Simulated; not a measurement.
# Bi2B3Br: a trial structure relaxed, part 2 of 3

The task: take a trial cell of Bi2B3Br to zero force and stress.

DFT PBE, scalar-relativistic, plane waves, PAW. The steps go on from the part before.

### Step 3. Rough relaxation on the coarse mesh

File input.yaml:

```yaml
crystal:
  lattice:
    - [3.76668958, 0.0, 0.0]
    - [0.0, 3.76668958, 0.0]
    - [0.0, 0.0, 8.31369296]
  atoms:
    - { symbol: B, position: [0.5, 0.5, 0.0] }
    - { symbol: B, position: [0.0, 0.5, 0.38350001] }
    - { symbol: B, position: [0.5, 0.0, 0.61649999] }
    - { symbol: Bi, position: [0.0, 0.5, 0.73650002] }
    - { symbol: Bi, position: [0.5, 0.0, 0.26349998] }
    - { symbol: Br, position: [0.0, 0.0, 0.0] }
basis:
  ecutwfc: 420
kpoints:
  mp_grid: { grid: [4, 4, 2] }
hamiltonian:
  xc: pbe
scf:
  occupations: { method: gaussian, width: 0.1 }
  lower_state_search: "off"
output:
  forces: true
  stress: true
  eigenvalues: true
relax:
  adjacent_minimum: "off"
  f_tol: 0.04
  max_steps: 70
  cell: { stress_tol: 0.4 }
```

Command:

```sh
> dft run input.yaml --threads 1 --pin off --max-ram 2560MiB --backend cpu --events-out ev --progress --plain --runs-dir out
```

Output:

```text
Warning: RAYON_NUM_THREADS=1 ignored (pool sized by the plan → 1); use --threads N
Engine: dft, aarch64-unknown-linux-gnu
Pseudopotentials: kind: paw
Pseudopotential: B, paw, valence charge 3, recommended cutoff 420 eV (normal), B.paw
Pseudopotential: Bi, paw, valence charge 15, recommended cutoff 420 eV (normal), Bi.paw
Pseudopotential: Br, paw, valence charge 7, recommended cutoff 420 eV (normal), Br.paw
Functional definition: PBE
  parameter kappa = 0.804
  parameter beta = 0.06672455060314922
  exchange = pbe_x(kappa = kappa, mu = beta*pi^2/3)
  correlation = pbe_c(beta = beta)
Crystal: 6 atoms, lattice volume = 117.954 Å³
Basis set: ecut = 420 eV, 2315 PW (Γ), exchange–correlation on 54×54×120 points (8 copies of the dense FFT grid, shifted against one another)
Bands: 29, of which v1, the nominal top of the filled ones, is band 23 counted from 1 (22 counted from 0)
Symmetry: 8 space group operations
Space group: P-4m2 (ITA 115), of the structure as read, at distance tolerance 4.9e-5 Å
k-points: 12 of 32
Non-local potential: B, projectors of the file, l = 0: 2, l = 1: 2, l = 2: 1
Non-local potential: Bi, projectors of the file, l = 0: 2, l = 1: 2, l = 2: 2, l = 3: 2
Non-local potential: Br, projectors of the file, l = 0: 2, l = 1: 2, l = 2: 2
PAW form: soft (Blöchl's): semilocal exchange-correlation on the pseudo side does not see the compensation charge
PAW one-centre angular grid: B, 110 points (default); XC on 64 Gauss nodes
PAW one-centre angular grid: Bi, 590 points (default); XC on 64 Gauss nodes
PAW one-centre angular grid: Br, 110 points (default); XC on 64 Gauss nodes
Initial density: superposition of atomic densities (neutral atoms: chi_scale 0, normalization atom), corrected by the library's trained network
Initial wavefunctions: pseudopotential atomic-orbital guess
Functional: x = pbe(κ = 0.804, μ = 0.2195149727645171), c = pbe(β = 0.06672455060314922)
SCF iter   1: F=—  HF=-28033.142512 eV  |F-HF|=—  |Δ(HF+E_count)|=         —  Δρ=5.38e-3  dr2=2.17e-1  ethr=1.77e-3  ⟨swp⟩=6.2  Hψ=1522  notcnv=0
preconditioner: auto → Resta (q_TF=auto, 2.332 Å⁻¹)  ε∞=3.4  [insulator: Δε(μ)=0.262 eV  Ē_g=15.069 eV  σ=0.100 eV  W_gap=0.52  n_scr=26 (ndim 8)  ℏωp=23.2 eV  f_vac=0.000  D(μ)=5.03/eV (n_scr^D=38)  ε∞_Penn≈3.4]
SCF iter   2: F=—  HF=-28033.117374 eV  |F-HF|=—  |Δ(HF+E_count)|=   2.51e-2  Δρ=2.22e-3  dr2=9.76e-3  ethr=4.72e-4  ⟨swp⟩=1.0  Hψ=444  notcnv=0  defer=3
preconditioner: auto → Kerker (q_TF=auto, 2.332 Å⁻¹)  [metal: Δε(μ)=0.004 eV  Ē_g=15.129 eV  σ=0.100 eV  W_gap=0.02  n_scr=26 (ndim 8)  ℏωp=23.2 eV  f_vac=0.000  D(μ)=4.53/eV (n_scr^D=38)]
SCF iter   3: F=—  HF=-28033.116233 eV  |F-HF|=—  |Δ(HF+E_count)|=   1.14e-3  Δρ=1.15e-3  dr2=2.25e-3  ethr=2.12e-5  ⟨swp⟩=2.1  Hψ=435  notcnv=0  defer=3
SCF iter   4: F=—  HF=-28033.115888 eV  |F-HF|=—  |Δ(HF+E_count)|=   3.45e-4  Δρ=1.91e-4  dr2=5.40e-5  ethr=4.89e-6  ⟨swp⟩=2.1  Hψ=499  notcnv=0  defer=3
SCF iter   5: F=—  HF=-28033.115868 eV  |F-HF|=—  |Δ(HF+E_count)|=   1.97e-5  Δρ=5.14e-5  dr2=5.25e-6  ethr=1.17e-7  ⟨swp⟩=2.6  Hψ=560  notcnv=0  defer=3
SCF iter   6: F=—  HF=-28033.115869 eV  |F-HF|=—  |Δ(HF+E_count)|=   1.15e-6  Δρ=1.59e-5  dr2=4.96e-7  ethr=1.14e-8  ⟨swp⟩=2.4  Hψ=554  notcnv=0  defer=3
SCF iter   7: F=-28033.115870 eV  HF=-28033.115870 eV  |F-HF|=1.29e-8  |Δ(HF+E_count)|=   2.23e-7  Δρ=4.35e-6  dr2=3.29e-8  ethr=2.17e-10  ⟨swp⟩=8.7  Hψ=1716  notcnv=0
SCF 1 converged in 7 iterations: F = -28033.115870 eV  dr2 = 3.29e-8
relax step   1: F+E_penalty+E_count = -28033.11586962 eV  Δ(F+E_penalty+E_count) = +0.000e0 eV  max|allowed force component| = 2.999e0 eV/Å  Δτ_max = 0.0000 Å  P = +1.453 GPa  Ω = 117.954 Å³  (7 SCF iters, dr2 threshold 1.00e-7 eV, accepted)
Crystal: 6 atoms, lattice volume = 118.768 Å³
Basis set: ecut = 420 eV, 2333 PW (Γ), exchange–correlation on 54×54×120 points (8 copies of the dense FFT grid, shifted against one another)
Initial density: handed on by an earlier stage of this run
Initial wavefunctions: those handed on with the density
iter 1 solved again at ethr=1.69e-3 eV; its pass at ethr=3.10e-3 eV (dr2=7.78e-1 eV) is discarded
SCF iter   1: F=—  HF=-28034.258161 eV  |F-HF|=—  |Δ(HF+E_count)|=         —  Δρ=1.32e-2  dr2=7.80e-1  ethr=1.69e-3  ⟨swp⟩=1.0  Hψ=2078  notcnv=0
preconditioner: auto → Kerker (q_TF=auto, 2.329 Å⁻¹)  [metal: Δε(μ)=0.074 eV  Ē_g=15.156 eV  σ=0.100 eV  W_gap=0.39  n_scr=26 (ndim 8)  ℏωp=23.1 eV  f_vac=0.000  D(μ)=5.06/eV (n_scr^D=38)]
SCF iter   2: F=—  HF=-28034.180039 eV  |F-HF|=—  |Δ(HF+E_count)|=   7.81e-2  Δρ=6.99e-3  dr2=2.37e-1  ethr=1.69e-3  ⟨swp⟩=1.9  Hψ=379  notcnv=0
SCF iter   3: F=—  HF=-28034.144974 eV  |F-HF|=—  |Δ(HF+E_count)|=   3.51e-2  Δρ=1.03e-3  dr2=3.07e-3  ethr=5.16e-4  ⟨swp⟩=2.2  Hψ=506  notcnv=0  defer=2
SCF iter   4: F=—  HF=-28034.144651 eV  |F-HF|=—  |Δ(HF+E_count)|=   3.22e-4  Δρ=3.29e-4  dr2=2.04e-4  ethr=6.66e-6  ⟨swp⟩=2.0  Hψ=491  notcnv=0  defer=2
SCF iter   5: F=—  HF=-28034.144571 eV  |F-HF|=—  |Δ(HF+E_count)|=   8.00e-5  Δρ=8.85e-5  dr2=7.97e-5  ethr=4.43e-7  ⟨swp⟩=2.0  Hψ=460  notcnv=0  defer=2
SCF iter   6: F=—  HF=-28034.144563 eV  |F-HF|=—  |Δ(HF+E_count)|=   8.57e-6  Δρ=3.97e-5  dr2=5.38e-6  ethr=1.73e-7  ⟨swp⟩=1.4  Hψ=348  notcnv=0  defer=2
SCF iter   7: F=—  HF=-28034.144562 eV  |F-HF|=—  |Δ(HF+E_count)|=   1.00e-6  Δρ=1.16e-5  dr2=6.47e-7  ethr=1.30e-9  ⟨swp⟩=9.3  Hψ=1870  notcnv=0
SCF iter   8: F=-28034.144562 eV  HF=-28034.144562 eV  |F-HF|=1.58e-7  |Δ(HF+E_count)|=   4.83e-9  Δρ=4.92e-6  dr2=1.82e-7  ethr=1.30e-9  ⟨swp⟩=4.5  Hψ=1101  notcnv=0
SCF 2 converged in 8 iterations: F = -28034.144562 eV  dr2 = 1.82e-7
relax step   2: F+E_penalty+E_count = -28034.14456152 eV  Δ(F+E_penalty+E_count) = -1.029e0 eV  max|allowed force component| = 1.985e0 eV/Å  Δτ_max = 0.1960 Å  P = -0.414 GPa  Ω = 118.768 Å³  energy of the carried Pulay correction = -3.158e-4 eV  (8 SCF iters, dr2 threshold 6.00e-7 eV, accepted)
Crystal: 6 atoms, lattice volume = 116.720 Å³
Basis set: ecut = 420 eV, 2277 PW (Γ), exchange–correlation on 54×54×120 points (8 copies of the dense FFT grid, shifted against one another)
SCF iter   1: F=—  HF=-28035.037783 eV  |F-HF|=—  |Δ(HF+E_count)|=         —  Δρ=1.73e-2  dr2=1.56e0  ethr=3.10e-3  ⟨swp⟩=7.4  Hψ=1563  notcnv=0
preconditioner: auto → Kerker (q_TF=auto, 2.336 Å⁻¹)  [metal: Δε(μ)=0.062 eV  Ē_g=15.275 eV  σ=0.100 eV  W_gap=0.34  n_scr=26 (ndim 8)  ℏωp=23.3 eV  f_vac=0.000  D(μ)=5.29/eV (n_scr^D=54)]
SCF iter   2: F=—  HF=-28034.897081 eV  |F-HF|=—  |Δ(HF+E_count)|=   1.41e-1  Δρ=5.96e-3  dr2=1.58e-1  ethr=3.10e-3  ⟨swp⟩=1.4  Hψ=452  notcnv=0  defer=3
SCF iter   3: F=—  HF=-28034.881999 eV  |F-HF|=—  |Δ(HF+E_count)|=   1.51e-2  Δρ=2.05e-3  dr2=7.32e-3  ethr=3.44e-4  ⟨swp⟩=1.6  Hψ=347  notcnv=0  defer=8
SCF iter   4: F=—  HF=-28034.881432 eV  |F-HF|=—  |Δ(HF+E_count)|=   5.67e-4  Δρ=1.15e-3  dr2=1.04e-2  ethr=1.59e-5  ⟨swp⟩=2.0  Hψ=468  notcnv=0  defer=8
SCF iter   5: F=—  HF=-28034.880785 eV  |F-HF|=—  |Δ(HF+E_count)|=   6.47e-4  Δρ=2.64e-4  dr2=2.67e-4  ethr=1.59e-5  ⟨swp⟩=1.0  Hψ=340  notcnv=0  defer=8
SCF iter   6: F=—  HF=-28034.880777 eV  |F-HF|=—  |Δ(HF+E_count)|=   8.20e-6  Δρ=6.43e-5  dr2=1.55e-5  ethr=5.81e-7  ⟨swp⟩=2.5  Hψ=460  notcnv=0  defer=8
SCF iter   7: F=—  HF=-28034.880781 eV  |F-HF|=—  |Δ(HF+E_count)|=   3.71e-6  Δρ=2.13e-5  dr2=1.38e-6  ethr=3.36e-8  ⟨swp⟩=2.3  Hψ=478  notcnv=0  defer=8
SCF iter   8: F=-28034.880781 eV  HF=-28034.880781 eV  |F-HF|=2.19e-7  |Δ(HF+E_count)|=   6.05e-7  Δρ=8.92e-6  dr2=3.03e-7  ethr=1.30e-9  ⟨swp⟩=9.2  Hψ=1678  notcnv=0
SCF 3 converged in 8 iterations: F = -28034.880781 eV  dr2 = 3.03e-7
relax step   3: F+E_penalty+E_count = -28034.88078091 eV  Δ(F+E_penalty+E_count) = -7.362e-1 eV  max|allowed force component| = 7.463e-1 eV/Å  Δτ_max = 0.1978 Å  P = +0.688 GPa  Ω = 116.720 Å³  energy of the carried Pulay correction = +4.835e-4 eV  (8 SCF iters, dr2 threshold 6.00e-7 eV, accepted)
[... from here on, the SCF cycles and remarks between the steps are left out ...]
relax step   4: F+E_penalty+E_count = -28035.19812803 eV  Δ(F+E_penalty+E_count) = -3.173e-1 eV  max|allowed force component| = 4.312e-1 eV/Å  Δτ_max = 0.1244 Å  P = +0.889 GPa  Ω = 118.778 Å³  energy of the carried Pulay correction = -3.199e-4 eV  (7 SCF iters, dr2 threshold 6.00e-7 eV, accepted)
relax step   5: F+E_penalty+E_count = -28035.42073611 eV  Δ(F+E_penalty+E_count) = -2.226e-1 eV  max|allowed force component| = 4.930e-1 eV/Å  Δτ_max = 0.0715 Å  P = +1.187 GPa  Ω = 118.835 Å³  energy of the carried Pulay correction = -3.420e-4 eV  (7 SCF iters, dr2 threshold 6.00e-7 eV, accepted)
relax step   6: F+E_penalty+E_count = -28035.57066417 eV  Δ(F+E_penalty+E_count) = -1.499e-1 eV  max|allowed force component| = 1.243e-1 eV/Å  Δτ_max = 0.0659 Å  P = -0.546 GPa  Ω = 120.510 Å³  energy of the carried Pulay correction = -9.854e-4 eV  (7 SCF iters, dr2 threshold 6.00e-7 eV, accepted)
relax step   7: F+E_penalty+E_count = -28035.56668446 eV  Δ(F+E_penalty+E_count) = +3.980e-3 eV  max|allowed force component| = 1.925e-1 eV/Å  Δτ_max = 0.1179 Å  P = +1.425 GPa  Ω = 117.488 Å³  energy of the carried Pulay correction = +1.819e-4 eV  (7 SCF iters, dr2 threshold 6.00e-7 eV, rejected (line search))
relax step   8: F+E_penalty+E_count = -28035.60016926 eV  Δ(F+E_penalty+E_count) = -2.951e-2 eV  max|allowed force component| = 4.424e-2 eV/Å  Δτ_max = 0.0441 Å  P = -0.072 GPa  Ω = 120.278 Å³  energy of the carried Pulay correction = -8.967e-4 eV  (9 SCF iters, accepted)
relax step   9: F+E_penalty+E_count = -28035.60320805 eV  Δ(F+E_penalty+E_count) = -3.039e-3 eV  max|allowed force component| = 1.599e-2 eV/Å  Δτ_max = 0.0186 Å  P = -0.213 GPa  Ω = 121.189 Å³  energy of the carried Pulay correction = -1.243e-3 eV  (6 SCF iters, dr2 threshold 4.58e-7 eV, accepted)
relax step  10: F+E_penalty+E_count = -28035.65126295 eV  Δ(F+E_penalty+E_count) = -4.805e-2 eV  max|allowed force component| = 3.676e-2 eV/Å  Δτ_max = 0.0000 Å  P = +0.329 GPa  Ω = 121.189 Å³  stress off target by 1.31e0 GPa  SCF on the basis re-selected at this cell (its energy is not comparable with the rows above)  (7 SCF iters)
relax step  11: F+E_penalty+E_count = -28035.66699603 eV  Δ(F+E_penalty+E_count) = -1.573e-2 eV  max|allowed force component| = 1.953e-1 eV/Å  Δτ_max = 0.0449 Å  P = +0.739 GPa  Ω = 122.967 Å³  energy of the carried Pulay correction = -7.354e-4 eV  (7 SCF iters, dr2 threshold 6.00e-7 eV, accepted)
relax step  12: F+E_penalty+E_count = -28035.68028672 eV  Δ(F+E_penalty+E_count) = -1.329e-2 eV  max|allowed force component| = 6.215e-2 eV/Å  Δτ_max = 0.0365 Å  P = -0.034 GPa  Ω = 127.315 Å³  energy of the carried Pulay correction = -2.800e-3 eV  (7 SCF iters, dr2 threshold 6.00e-7 eV, accepted)
relax step  13: F+E_penalty+E_count = -28035.68025203 eV  Δ(F+E_penalty+E_count) = +3.469e-5 eV  max|allowed force component| = 9.428e-2 eV/Å  Δτ_max = 0.0079 Å  P = +0.186 GPa  Ω = 127.230 Å³  energy of the carried Pulay correction = -2.756e-3 eV  (6 SCF iters, dr2 threshold 2.41e-7 eV, rejected (line search))
relax step  14: F+E_penalty+E_count = -28035.68077663 eV  Δ(F+E_penalty+E_count) = -4.899e-4 eV  max|allowed force component| = 3.102e-2 eV/Å  Δτ_max = 0.0038 Å  P = -0.012 GPa  Ω = 127.312 Å³  energy of the carried Pulay correction = -2.799e-3 eV  (7 SCF iters, accepted)
iter 1 solved again at ethr=3.29e-7 eV; its pass at ethr=3.10e-3 eV (dr2=1.51e-4 eV) is discarded
SCF iter   1: F=—  HF=-28035.681746 eV  |F-HF|=—  |Δ(HF+E_count)|=         —  Δρ=3.73e-4  dr2=5.85e-6  ethr=3.29e-7  ⟨swp⟩=4.0  Hψ=2707  notcnv=0
preconditioner: auto → LDOS  [insulator: Δε(μ)=0.190 eV  Ē_g=7.944 eV  σ=0.100 eV  W_gap=0.67  n_scr=26 (ndim 8)  ℏωp=16.6 eV  f_vac=0.020  D(μ)=2.60/eV (n_scr^D=18)  ε∞_Penn≈5.4  β→1.0]
SCF iter   2: F=—  HF=-28035.684134 eV  |F-HF|=—  |Δ(HF+E_count)|=   2.39e-3  Δρ=1.88e-5  dr2=1.91e-6  ethr=1.27e-8  ⟨swp⟩=2.2  Hψ=597  notcnv=0
SCF iter   3: F=—  HF=-28035.684140 eV  |F-HF|=—  |Δ(HF+E_count)|=   5.89e-6  Δρ=1.01e-5  dr2=3.87e-7  ethr=4.16e-9  ⟨swp⟩=3.0  Hψ=662  notcnv=0
SCF iter   4: F=—  HF=-28035.684140 eV  |F-HF|=—  |Δ(HF+E_count)|=   1.20e-7  Δρ=2.07e-6  dr2=5.01e-9  ethr=8.40e-10  ⟨swp⟩=2.2  Hψ=598  notcnv=0
SCF iter   5: F=-28035.684140 eV  HF=-28035.684140 eV  |F-HF|=2.55e-11  |Δ(HF+E_count)|=   2.70e-9  Δρ=7.39e-7  dr2=8.20e-10  ethr=8.35e-12  ⟨swp⟩=7.3  Hψ=1667  notcnv=0
SCF 15 converged in 5 iterations: F = -28035.684140 eV  dr2 = 8.20e-10
relax step  15: F+E_penalty+E_count = -28035.68414002 eV  Δ(F+E_penalty+E_count) = -3.363e-3 eV  max|allowed force component| = 3.092e-2 eV/Å  Δτ_max = 0.0000 Å  P = -0.015 GPa  Ω = 127.312 Å³  stress off target by 4.36e-2 GPa  SCF on the basis re-selected at this cell (its energy is not comparable with the rows above)  (5 SCF iters)
basis re-selected at this cell: Δ(F+E_penalty+E_count) = -3.363e-3 eV, ΔP = -0.004 GPa vs the last step (what re-selecting the basis moved, of the pressure what is left beyond the Pulay correction that the steps carried, after the strain that the cell walked since its last selection, with what the two solves' SCF thresholds leave and, on support functions, any second-order correction that the steps lacked; it is no measure of the basis error at this ecutwfc). This SCF's stress stands 4.36e-2 GPa from its target on what of the cell is left free (relax.cell.stress_tol is 4.00e-1 GPa) and its largest allowed force component is 3.09e-2 eV/Å (relax.f_tol is 4.00e-2 eV/Å): within both
SCF converged after 5 iterations
Free energy (F): -28035.684140 eV
Harris-Foulkes:  -28035.684140 eV  (|F-HF|=2.55e-11)
Internal energy: -28035.671145 eV  (E = F + TS)
E sigma→0 (E₀):  -28035.677642 eV
Entropy (-TS):   -0.012995 eV (-2.166 meV/atom)
Fermi energy:    8.410990 eV
--- Per-component energies (eV) ---
  E_band       = -232.788459
  E_kinetic    = 853.871396
  E_local      = -4236.865656  (includes V_loc(G=0)·N_el)
  E_nonlocal   = 1234.322700
  E_hartree    = 1501.337450
  E_xc         = -653.756568
  E_vxc        = -494.140831  (∫ρ·V_xc dr)
  E_paw        = -23809.406588  (= ΣΔE_a)
  E_vpaw       = -592.649566  (= ΣTr[D̂ρ^β])
  E_aug_tail   = -0.000875  (compensation charges beyond the density's cutoff)
  E_ewald      = -2925.173004
  E_smearing   = -0.012995  (= −TS)
  E_closure    = -0.000000  (closes the sum)
  Σ components = -28035.684140   (vs F -28035.684140, Δ=0.00e0)
--- Forces (eV/Å), atoms counted from 1 ---
  atom   1  B     -0.00000000    -0.00000000    -0.00000000
  atom   2  B     -0.00000000    -0.00000000     0.03092104
  atom   3  B      0.00000000    -0.00000000    -0.03092104
  atom   4  Bi     0.00000000     0.00000000    -0.00391051
  atom   5  Bi     0.00000000     0.00000000     0.00391051
  atom   6  Br    -0.00000000    -0.00000000    -0.00000000
  max |Σ_I F_I| component: 4.51e-17 eV/Å
--- Stress (GPa, compression-positive) ---
       -0.001335       0.000000       0.000000
        0.000000      -0.001335      -0.000000
        0.000000      -0.000000      -0.043610
  P = ⅓ Tr σ = -0.0154 GPa (-0.154 kbar)
--- Band table (eV; the first three rows and the last of 12) ---
  k-point 0: bands = ["-14.6434", "-14.6401", "-14.5235", "-14.5188", "-14.4521", "-14.4502", "-14.4379", "-14.4379", "-14.4232", "-14.4232", "-8.8711", "-5.4966", "-4.1039", "1.7163", "2.9243", "3.9307", "3.9307", "4.4201", "5.8762", "6.6482", "6.6482", "7.2203", "8.9825", "9.1216", "9.1216", "10.5656", "11.0136", "13.0166", "13.4823"]
  k-point 1: bands = ["-14.6434", "-14.6401", "-14.5234", "-14.5189", "-14.4521", "-14.4502", "-14.4379", "-14.4379", "-14.4232", "-14.4232", "-8.8710", "-5.5032", "-4.0884", "1.4557", "3.5174", "3.9310", "3.9310", "4.3035", "5.7453", "6.6458", "6.6458", "6.8252", "8.9867", "9.1281", "9.1281", "10.3200", "12.5575", "12.6922", "13.4834"]
  k-point 2: bands = ["-14.5945", "-14.5925", "-14.4855", "-14.4823", "-14.4808", "-14.4802", "-14.4585", "-14.4548", "-14.4317", "-14.4220", "-8.5697", "-4.7766", "-3.4931", "0.8880", "2.1728", "2.5280", "3.4456", "4.4915", "5.0364", "6.8175", "7.1006", "7.4407", "8.6517", "9.3764", "9.8933", "10.8183", "11.1785", "11.2331", "11.9266"]
  k-point 11: bands = ["-14.5866", "-14.5866", "-14.4954", "-14.4947", "-14.4707", "-14.4699", "-14.4187", "-14.4187", "-14.3805", "-14.3805", "-7.6269", "-1.4369", "-1.4369", "1.2771", "1.2771", "2.7797", "2.7919", "2.9973", "3.3932", "3.3932", "4.8335", "4.8435", "4.8647", "7.3900", "7.3900", "8.9969", "10.5946", "10.9125", "12.8932"]
--- Relaxed structure (13 steps of the walk, 11 accepted, 2 SCFs on fresh bases) ---
  F+E_penalty+E_count = -28035.68414002 eV   max|allowed force component| = 3.092e-2 eV/Å   (the final SCF, on the basis selected at the relaxed cell)
  cell:  # Å, volume = 127.3123 Å³
    - [3.4473427671203805, 1.1094056300441622e-34, -5.675982433502777e-17]
    - [-1.0724254423760235e-33, 3.4473427671203805, 2.1540959316690816e-33]
    - [-1.2527811011837002e-16, 4.75443802891819e-33, 10.712762401423406]
  atoms:
    - { symbol: B, position: [0.5, 0.5, -3.1298788955578653e-19] }
    - { symbol: B, position: [-3.141639104661128e-18, 0.5, 0.4347828307543331] }
    - { symbol: B, position: [0.5, -3.303248023839465e-33, 0.565217169245667] }
    - { symbol: Bi, position: [4.463193128760716e-18, 0.5, 0.6636446965242326] }
    - { symbol: Bi, position: [0.5, -1.8652006738932285e-33, 0.3363553034757674] }
    - { symbol: Br, position: [-1.1376552368463555e-33, 6.77586606889482e-33, -3.1298788955578644e-19] }
```

Wall time 50 s (1 thread of Arm Neoverse V2, shared host); peak memory 0.35 GiB.

Step by step:

```csv
step,energy from step 1 (eV/cell),largest force component (eV/Å),pressure (GPa),volume (Å³)
1,0.0000,2.9992,1.45,117.95
2,-1.0287,1.9853,-0.41,118.77
3,-1.7649,0.7463,0.69,116.72
4,-2.0823,0.4312,0.89,118.78
5,-2.3049,0.4930,1.19,118.84
6,-2.4548,0.1243,-0.55,120.51
7,-2.4508,0.1925,1.42,117.49
8,-2.4843,0.0442,-0.07,120.28
9,-2.4873,0.0160,-0.21,121.19
10,-2.5354,0.0368,0.33,121.19
11,-2.5511,0.1953,0.74,122.97
12,-2.5644,0.0622,-0.03,127.31
13,-2.5644,0.0943,0.19,127.23
14,-2.5649,0.0310,-0.01,127.31
15,-2.5683,0.0309,-0.02,127.31
```

Step 1 is the start. Steps 10, 15 each repeat the geometry before them on a plane-wave basis chosen anew, so the energy can jump there without any move. Steps 7, 13 were tried and not accepted.

|  | before | after | change |
| --- | --- | --- | --- |
| a (Å) | 3.767 | 3.447 | -8.5 % |
| b (Å) | 3.767 | 3.447 | -8.5 % |
| c (Å) | 8.314 | 10.713 | +28.9 % |
| volume (Å³/atom) | 19.66 | 21.22 | +7.9 % |
| shortest distance (Å) | 2.663 | 2.438 | -8.5 % |
| space group (0.01 Å) | P-4m2 | P-4m2 | same |

The run keeps the 8 symmetry operations of the start, so it could not have lowered the symmetry.

### Step 4. Another rough relaxation

The end of the coarse run is made exact in the group found at a tolerance of 0.06 Å and reduced to its primitive cell.

File input.yaml:

```yaml
crystal:
  lattice:
    - [3.4473427671, 0.0, 0.0]
    - [0.0, 3.4473427671, 0.0]
    - [0.0, 0.0, 10.7127624014]
  atoms:
    - { symbol: B, position: [0.5, 0.5, 0.0] }
    - { symbol: B, position: [0.0, 0.5, 0.4347828308] }
    - { symbol: B, position: [0.5, 0.0, 0.5652171692] }
    - { symbol: Bi, position: [0.0, 0.5, 0.6636446965] }
    - { symbol: Bi, position: [0.5, 0.0, 0.3363553035] }
    - { symbol: Br, position: [0.0, 0.0, 0.0] }
basis:
  ecutwfc: 420
kpoints:
  mp_grid: { grid: [6, 6, 2] }
hamiltonian:
  xc: pbe
scf:
  occupations: { method: gaussian, width: 0.1 }
  lower_state_search: "off"
output:
  forces: true
  stress: true
  eigenvalues: true
relax:
  adjacent_minimum: "off"
  f_tol: 0.04
  max_steps: 70
  cell: { stress_tol: 0.4 }
```

Command:

```sh
> dft run input.yaml --threads 1 --pin off --max-ram 2560MiB --backend cpu --events-out ev --progress --plain --runs-dir out
```

Output, shortened:

```text
[...]
relax step   6: F+E_penalty+E_count = -28035.71038255 eV  Δ(F+E_penalty+E_count) = -1.895e-3 eV  max|allowed force component| = 2.815e-2 eV/Å  Δτ_max = 0.0000 Å  P = +0.039 GPa  Ω = 132.071 Å³  stress off target by 5.64e-2 GPa  SCF on the basis re-selected at this cell (its energy is not [...]
SCF converged after 5 iterations
Free energy (F): -28035.710383 eV
[...]
E sigma→0 (E₀):  -28035.702797 eV
[...]
  atoms:
    - { symbol: B, position: [0.5000000000000001, 0.5000000000000001, 2.294016083077988e-19] }
    - { symbol: B, position: [-4.469366870663417e-33, 0.5000000000000001, 0.43009767049592595] }
    - { symbol: B, position: [0.5000000000000001, 0.0, 0.5699023295040742] }
    - { symbol: Bi, position: [8.552847072295026e-50, 0.5000000000000001, 0.6570208425416993] }
    - { symbol: Bi, position: [0.5000000000000001, 0.0, 0.34297915745830077] }
    - { symbol: Br, position: [0.0, 0.0, 2.294016083077988e-19] }
```

Wall time 34 s (1 thread of Arm Neoverse V2, shared host); peak memory 0.36 GiB.

(Part 2 of 3 ends here.)
